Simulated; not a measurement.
This script makes vertical energies of changing the electron count of CH4BBrOSi, SMILES BrB1C[SiH2]O1 with the Python package of the program (0.2.0).

Input file `ch4bbrosi.xyz`:
```text
9

Br   -1.81060    2.32750    1.03890
B    -0.54750    1.20080    0.07740
C     0.40130    0.05900    0.65510
Si    0.30820   -0.93690   -0.79200
O    -0.62930    0.44140   -1.23890
H     0.01530   -0.40800    1.57550
H     1.50110    0.42530    0.79610
H    -0.62180   -2.08070   -0.59600
H     1.47180   -1.07470   -1.53320
```

`ch4bbrosi_ip.py`:
```python
"""Removing and adding an electron on CH4BBrOSi at fixed geometry."""

import dft


def single_point(molecule, charge=0, unpaired=0):
    calc = (
        molecule.calculation()
        .basis(gaussian="def2-SVPD")  # atom-centred Gaussian functions
        .functional("r2scan0")
    )
    if charge:
        calc = calc.charge(charge)
    if unpaired:
        calc = calc.spin("collinear", total=unpaired)
    report = calc.run(threads=1).report
    if report["published_state_doubts"]:
        print("  doubts:", report["published_state_doubts"])
    return report["free_energy_ev"]

molecule = dft.Crystal.molecule_from_extxyz("ch4bbrosi.xyz")

# delta-SCF style differences, no relaxation
parent = single_point(molecule, 0, 0)
cation = single_point(molecule, 1, 1)
print(f"E(N)   = {parent:.5f} eV")
print(f"E(N-1) = {cation:.5f} eV  (1 unpaired)")
print(f"vertical ionisation energy {cation - parent:.3f} eV")
anion = single_point(molecule, -1, 1)
print(f"E(N+1) = {anion:.5f} eV  (1 unpaired)")
print(f"vertical electron affinity {parent - anion:.3f} eV" + ("" if anion < parent else " (unbound in this basis)"))
print(f"fundamental gap IP - EA = {cation + anion - 2 * parent:.3f} eV")
```

What does it cost to change the electron count at this fixed geometry?

At this unrelaxed geometry removing an electron costs 9.71 eV and an added one is unbound in this basis (by 0.07 eV).

The output:

```console
$ python ch4bbrosi_ip.py
E(N)   = -81733.55809 eV
E(N-1) = -81723.84837 eV  (1 unpaired)
vertical ionisation energy 9.710 eV
E(N+1) = -81733.49109 eV  (1 unpaired)
vertical electron affinity -0.067 eV (unbound in this basis)
fundamental gap IP - EA = 9.777 eV
```

Reading the output:
- Total energies depend on the basis set; only differences at equal settings carry meaning.
- The geometry is a force-field or estimated start, not a minimum of this method, and the basis set is short of its limit. All parts are taken at fixed geometry, without zero-point energy. At an unrelaxed start these energies can be a whole eV from those at the minimum, and a small affinity can change sign.
- A negative electron affinity means that the anion is unbound here; its size hangs on the basis and tends to about zero as the basis grows, and so does its part in any gap built on it.
- Hardware and time: 90 s on 1 thread of Arm Neoverse V2, on a shared host, peak memory 0.72 GiB.
